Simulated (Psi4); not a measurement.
# wB97M-V/def2-SVP (core potential) run of InClF2 (SMILES [F][In]([F])[Cl])

Aim: the vertical singlet–triplet gap of InClF2 at wB97M-V/def2-SVP (core potential), from 2 runs. 

The calculation is run with Psi4 1.11.

1 further run of the same task is left out (it didn't finish).

## 1. The structure to begin with

InClF2 has 4 atoms, charge 0, and is taken as a singlet. SMILES: `[F][In]([F])[Cl]`. Geometry: relaxed at PBE0-D4/def2-TZVP.

Bond lengths: F1–In2 1.923 Å, In2–F3 1.923 Å, In2–Cl4 2.277 Å. Angles: F1–In2–F3 114.8°, F1–In2–Cl4 122.6°, F3–In2–Cl4 122.6°.

## 2. A single-point energy at wB97M-V/def2-SVP (core potential)

The input, job.py:

```python
import psi4

psi4.set_memory(1600000000)
psi4.set_num_threads(1)
psi4.core.set_output_file('output.dat', False)

molecule = psi4.geometry("""
F      1.11153691     1.16142568     3.30626483
In     0.08825021    -0.07653391     0.04743213
F      1.57130727    -3.25165174    -0.91103696
Cl    -2.66621459     2.05280949    -2.48083246
units bohr
symmetry c1
no_reorient
no_com
""")

options = {'basis': 'def2-SVP', 'reference': 'rks', 'puream': True, 'e_convergence': 1e-09, 'd_convergence': 1e-08, 'scf_type': 'pk', 'dft_radial_points': 99, 'dft_spherical_points': 590}
psi4.set_options(options)

E, wfn = psi4.energy('wb97m-v', return_wfn=True)
print(f'wb97m-v energy: {E:.10f} Eh')
```

Started as:

```
$ python job.py
```

output.dat:

```text
=> Loading Basis Set <=

    Name: DEF2-SVP
    Role: ORBITAL
    Keyword: BASIS

    !!!  WARNING: ECP capability is in beta. Please check occupations closely.  !!!

         ---------------------------------------------------------
                                   SCF
                              RKS Reference
                        1 Threads,   1525 MiB Core
         ---------------------------------------------------------

  ==> Geometry <==

    Molecular point group: c1
    Full point group: C1

    Geometry (in Bohr), charge = 0, multiplicity = 1:

       Center              X                  Y                   Z               Mass
    ------------   -----------------  -----------------  -----------------  -----------------
         F            1.111536910000     1.161425680000     3.306264830000    18.998403162730
         IN           0.088250210000    -0.076533910000     0.047432130000   114.903878776000
         F            1.571307270000    -3.251651740000    -0.911036960000    18.998403162730
         CL          -2.666214590000     2.052809490000    -2.480832460000    34.968852682000

  Running in c1 symmetry.

  Rotational constants: A =      0.16904  B =      0.07746  C =      0.05312 [cm^-1]
  Rotational constants: A =   5067.65397  B =   2322.09171  C =   1592.47137 [MHz]
  Nuclear repulsion =  244.158990485171842

  Charge       = 0
  Multiplicity = 1
  Electrons    = 56
  Nalpha       = 28
  Nbeta        = 28

  ==> Algorithm <==

  SCF Algorithm Type is PK.
  DIIS enabled.
  MOM disabled.
  Fractional occupation disabled.
  Guess Type is SAD.
  Energy threshold   = 1.00e-09
  Density threshold  = 1.00e-08
  Integral threshold = 1.00e-12

  ==> Primary Basis <==

  Basis Set: DEF2-SVP
    Blend: DEF2-SVP
    Number of shells: 30
    Number of basis functions: 72
    Number of Cartesian functions: 77
    Spherical Harmonics?: true
    Max angular momentum: 2

  Core potential: DEF2-SVP
    Number of shells: 4
    Number of ECP primitives: 18
    Number of ECP core electrons: 28
    Max angular momentum: 3

  ==> DFT Potential <==

   => LibXC <=

    Version 7.1.2

   => Composite Functional: WB97M-V <=

    wB97M-V Hyb-GGA Exchange-Correlation Functional

    Deriv               =              1
    GGA                 =           TRUE
    Meta                =           TRUE

    Exchange Hybrid     =           TRUE
    MP2 Hybrid          =          FALSE

   => Exchange-Correlation Functionals <=

    1.0000   wB97M-V exchange-correlation functional

   => Exact (HF) Exchange <=

    0.8500            HF,LR [omega = 0.3000]
    0.1500               HF

   => LibXC Density Thresholds  <==

    XC_HYB_MGGA_XC_WB97M_V:  1.00E-13

   => VV10 Non-Local Parameters <=

    VV10 B              =     6.0000E+00
    VV10 C              =     1.0000E-02

   => Molecular Quadrature <=

    Radial Scheme          =       TREUTLER
    Pruning Scheme         =           NONE
    Nuclear Scheme         =       TREUTLER

    Blocking Scheme        =         OCTREE
    BS radius alpha        =              1
    Pruning alpha          =              1
    Radial Points          =             99
    Spherical Points       =            590
    Total Points           =         223027
    Total Blocks           =           1725
    Max Points             =            256
    Max Functions          =             69
    Weights Tolerance      =       1.00E-15

  ==> Integral Setup <==

  Using in-core PK algorithm.
   Calculation information:
      Number of atoms:                   4
      Number of AO shells:              30
      Number of primitives:             65
      Number of atomic orbitals:        77
      Number of basis functions:        72

      Integral cutoff                 1.00e-12
      Number of threads:                 1

  Performing in-core PK
  Using 10363518 doubles for integral storage.
  We computed 88773 shell quartets total.
  Whereas there are 108345 unique shell quartets.

  Computing range-separated integrals for PK
  We computed 88773 wK shell quartets total.
  Whereas there are 108345 wK unique shell quartets.

  ==> DiskJK: Disk-Based J/K Matrices <==

    J tasked:                  Yes
    K tasked:                  Yes
    wK tasked:                 Yes
    Omega:               3.000E-01
    Memory [MiB]:              335
    Schwarz Cutoff:          1E-12

  Cached 100.0% of DFT collocation blocks in 0.790 [GiB].

  Minimum eigenvalue in the overlap matrix is 2.9407095140E-02.
  Reciprocal condition number of the overlap matrix is 8.8942779853E-03.
    Using symmetric orthogonalization.

  ==> Pre-Iterations <==

  SCF Guess: Superposition of Atomic Densities via on-the-fly atomic UHF (no occupation information).

   -------------------------
    Irrep   Nso     Nmo
   -------------------------
     A         72      72
   -------------------------
    Total      72      72
   -------------------------

  ==> Iterations <==

                        Total Energy        Delta E     RMS |[F,P]|

   @RKS iter SAD:  -847.92971893126014   -8.47930e+02   0.00000e+00
   @RKS iter   1:  -849.49026959184096   -1.56055e+00   9.51714e-03 ADIIS/DIIS
   @RKS iter   2:  -849.42423871103051    6.60309e-02   1.24738e-02 ADIIS/DIIS
   @RKS iter   3:  -849.67982508998955   -2.55586e-01   7.18393e-04 ADIIS/DIIS
   @RKS iter   4:  -849.68104747513974   -1.22239e-03   2.66274e-04 ADIIS/DIIS
   @RKS iter   5:  -849.68121744035147   -1.69965e-04   7.78943e-05 DIIS
   @RKS iter   6:  -849.68124080931602   -2.33690e-05   1.72601e-05 DIIS
   @RKS iter   7:  -849.68124195474161   -1.14543e-06   8.56149e-06 DIIS
   @RKS iter   8:  -849.68124212690304   -1.72161e-07   3.29146e-06 DIIS
   @RKS iter   9:  -849.68124216500007   -3.80970e-08   4.21859e-07 DIIS
   @RKS iter  10:  -849.68124216610045   -1.10037e-09   1.03003e-07 DIIS
   @RKS iter  11:  -849.68124216618833   -8.78799e-11   1.74792e-08 DIIS
   @RKS iter  12:  -849.68124216619196   -3.63798e-12   4.32249e-09 DIIS
  Energy and wave function converged.

  ==> Post-Iterations <==

   Electrons on quadrature grid:
      Ntotal   =   55.9999873417 ; deviation = -1.266e-05

    Orbital Energies [Eh]
    ---------------------

    Doubly Occupied:

       1A   -101.860915     2A    -24.873110     3A    -24.873070
       4A     -9.660958     5A     -7.371185     6A     -7.364755
       7A     -7.364223     8A     -4.889441     9A     -3.291280
      10A     -3.281997    11A     -3.279946    12A     -1.241093
      13A     -1.238974    14A     -0.987822    15A     -0.953374
      16A     -0.951424    17A     -0.947260    18A     -0.939644
      19A     -0.911954    20A     -0.584461    21A     -0.516967
      22A     -0.514313    23A     -0.505286    24A     -0.488909
      25A     -0.484028    26A     -0.470708    27A     -0.445482
      28A     -0.440491

    Virtual:

      29A     -0.033908    30A      0.006850    31A      0.090102
      32A      0.101887    33A      0.190340    34A      0.195006
      35A      0.277853    36A      0.298953    37A      0.402506
      38A      0.425977    39A      0.445517    40A      0.565382
      41A      0.588768    42A      0.693439    43A      0.871578
      44A      0.874048    45A      0.891622    46A      0.911533
      47A      0.938060    48A      1.043283    49A      1.063813
      50A      1.325033    51A      1.353408    52A      1.363713
      53A      1.366882    54A      1.374253    55A      1.378511
      56A      1.485550    57A      1.779045    58A      1.867673
      59A      3.207417    60A      3.214395    61A      3.215401
      62A      3.221499    63A      3.226878    64A      3.236544
      65A      3.239323    66A      3.268210    67A      3.302006
      68A      3.314572    69A     15.996268    70A     16.758157
      71A     16.967534    72A     61.249411

    Final Occupation by Irrep:
              A
    DOCC [    28 ]
    NA   [    28 ]
    NB   [    28 ]

  @RKS Final Energy:  -849.68124216619196

   => Energetics <=

    Nuclear Repulsion Energy =            244.1589904851718416
    One-Electron Energy =               -1735.9796864083350556
    Two-Electron Energy =                 690.8699330522715627
    DFT Exchange-Correlation Energy =     -48.9571374088487659
    Empirical Dispersion Energy =           0.0000000000000000
    VV10 Nonlocal Energy =                  0.2266581135484080
    Total Energy =                       -849.6812421661919643

Computation Completed

Properties will be evaluated at   0.000000,   0.000000,   0.000000 [a0]

Properties computed using the SCF density matrix

 Multipole Moments:

 ------------------------------------------------------------------------------------
     Multipole            Electronic (a.u.)      Nuclear  (a.u.)        Total (a.u.)
 ------------------------------------------------------------------------------------

 L = 1.  Multiply by 2.5417464519 to convert [e a0] to [Debye]
 Dipole X            :         19.0351417          -19.3267960           -0.2916543
 Dipole Y            :        -14.2532366           14.4785147            0.2252781
 Dipole Z            :         19.3533867          -19.6210263           -0.2676396
 Magnitude           :                                                    0.4554595

 ------------------------------------------------------------------------------------

	total time  =         69 seconds =       1.15 minutes
```

On the terminal:

```text
wb97m-v energy: -849.6812421662 Eh
```

Wall time 72 s (1 thread of Intel Xeon Platinum 8175M at 2.50GHz (Skylake/Cascade Lake), shared host); peak memory 1.1 GiB.

[end of part 1 of 2]
